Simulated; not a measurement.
# ErC2: what a guessed cell relaxes into

Where does this trial cell of ErC2 go when cell and atoms are let free?

Computed with an electronic-structure code (DFT PBE, scalar-relativistic, plane waves, PAW; 4f electrons in the core of a trivalent norm-conserving potential, unless a step's input says otherwise).

1 further run of the same task is left out (it didn't finish).

**1. Starting point**

It takes space group Fd-3m (No. 227, cubic). Conventional cell: a = 7.380 Å, b = 7.380 Å, c = 7.380 Å, α = 90.00°, β = 90.00°, γ = 90.00°. Around Er (site symmetry -43m) lie 12 C at 3.06 Å and 4 Er at 3.20 Å. C (site symmetry -3m) has 6 C at 2.61 Å and 6 Er at 3.06 Å in its first shell of neighbours.

Coordinates:

```cif
data_structure
_symmetry_space_group_name_H-M 'Fd-3m:1'
_symmetry_Int_Tables_number 227
_cell_length_a 7.3795
_cell_length_b 7.3795
_cell_length_c 7.3795
_cell_angle_alpha 90.000
_cell_angle_beta 90.000
_cell_angle_gamma 90.000
_cell_volume 401.87
loop_
_atom_site_label
_atom_site_type_symbol
_atom_site_symmetry_multiplicity
_atom_site_Wyckoff_symbol
_atom_site_fract_x
_atom_site_fract_y
_atom_site_fract_z
_atom_site_occupancy
Er1 Er 8 b 0.00000 0.00000 0.50000 1
C1 C 16 c 0.12500 0.12500 0.12500 1
```

Recipe of the guess: species swapped into a database cell of SmRu2 (Fd-3m, No. 227), with Er on the Sm sites and C on the Ru sites. Its size is a rough estimate.

**2. The guess as it stands, on a coarse mesh**

File input.yaml:

```yaml
crystal:
  lattice:
    - [0.0, 3.68975044, 3.68975044]
    - [3.68975044, 0.0, 3.68975044]
    - [3.68975044, 3.68975044, 0.0]
  atoms:
    - { symbol: Er, position: [0.0, 0.0, 0.0] }
    - { symbol: Er, position: [0.25, 0.25, 0.25] }
    - { symbol: C, position: [0.625, 0.625, 0.625] }
    - { symbol: C, position: [0.125, 0.625, 0.625] }
    - { symbol: C, position: [0.625, 0.625, 0.125] }
    - { symbol: C, position: [0.625, 0.125, 0.625] }
basis:
  ecutwfc: 770
kpoints:
  mp_grid: { grid: [4, 4, 4] }
hamiltonian:
  xc: pbe
  pseudopotentials:
    kind: paw
    paw: { Er: "pseudopotentials/pbe/nc/lanthanide_3plus/Er.nc.paw" }
scf:
  occupations: { method: gaussian, width: 0.1 }
  lower_state_search: "off"
output:
  forces: true
  stress: true
  eigenvalues: true
```

The run is started by

```
dft run input.yaml --threads 1 --pin off --max-ram 2560MiB --backend cpu --events-out ev --progress --plain --runs-dir out
```

Standard output (excerpt; [...] marks lines left out):

```text
[...]
SCF converged after 8 iterations
Free energy (F): -3446.189292 eV
[...]
E sigma→0 (E₀):  -3446.178112 eV
Entropy (-TS):   -0.022361 eV (-3.727 meV/atom)
Fermi energy:    8.351388 eV
[...]
--- Forces (eV/Å), atoms counted from 1 ---
  atom   1  Er    -0.00000000     0.00000000    -0.00000000
  atom   2  Er     0.00000000     0.00000000    -0.00000000
  atom   3  C      0.00000000    -0.00000000     0.00000000
  atom   4  C      0.00000000    -0.00000000     0.00000000
  atom   5  C      0.00000000    -0.00000000    -0.00000000
  atom   6  C      0.00000000    -0.00000000     0.00000000
[...]
--- Stress (GPa, compression-positive) ---
      -24.431200      -0.000000      -0.000000
        0.000000     -24.431200       0.000000
        0.000000      -0.000000     -24.431200
  P = ⅓ Tr σ = -24.4312 GPa (-244.312 kbar)
--- Band table (eV; the first three rows and the last of 8) ---
  k-point 0: bands = ["-43.3057", "-43.2160", "-17.1897", "-17.1897", "-17.1897", "-16.8327", "-16.8327", "-16.8327", "-3.3004", "0.9299", "0.9299", "0.9299", "4.4296", "5.3104", "5.3104", "5.3104", "5.4745", "5.4745", "9.0088", "10.0079", "10.0079", "10.0079", "11.0558", "11.0558", "11.0558"]
[...]
```

It took 2.6 s on 1 thread of Arm Neoverse V2, shared host; peak memory 0.38 GiB.

The probe gives pressure -24.4 GPa, largest force 0.00 eV/Å, gap on this mesh none (metal). A guess like this is first relaxed loosely on the coarse mesh.

(Continued in part 2 of 3.)
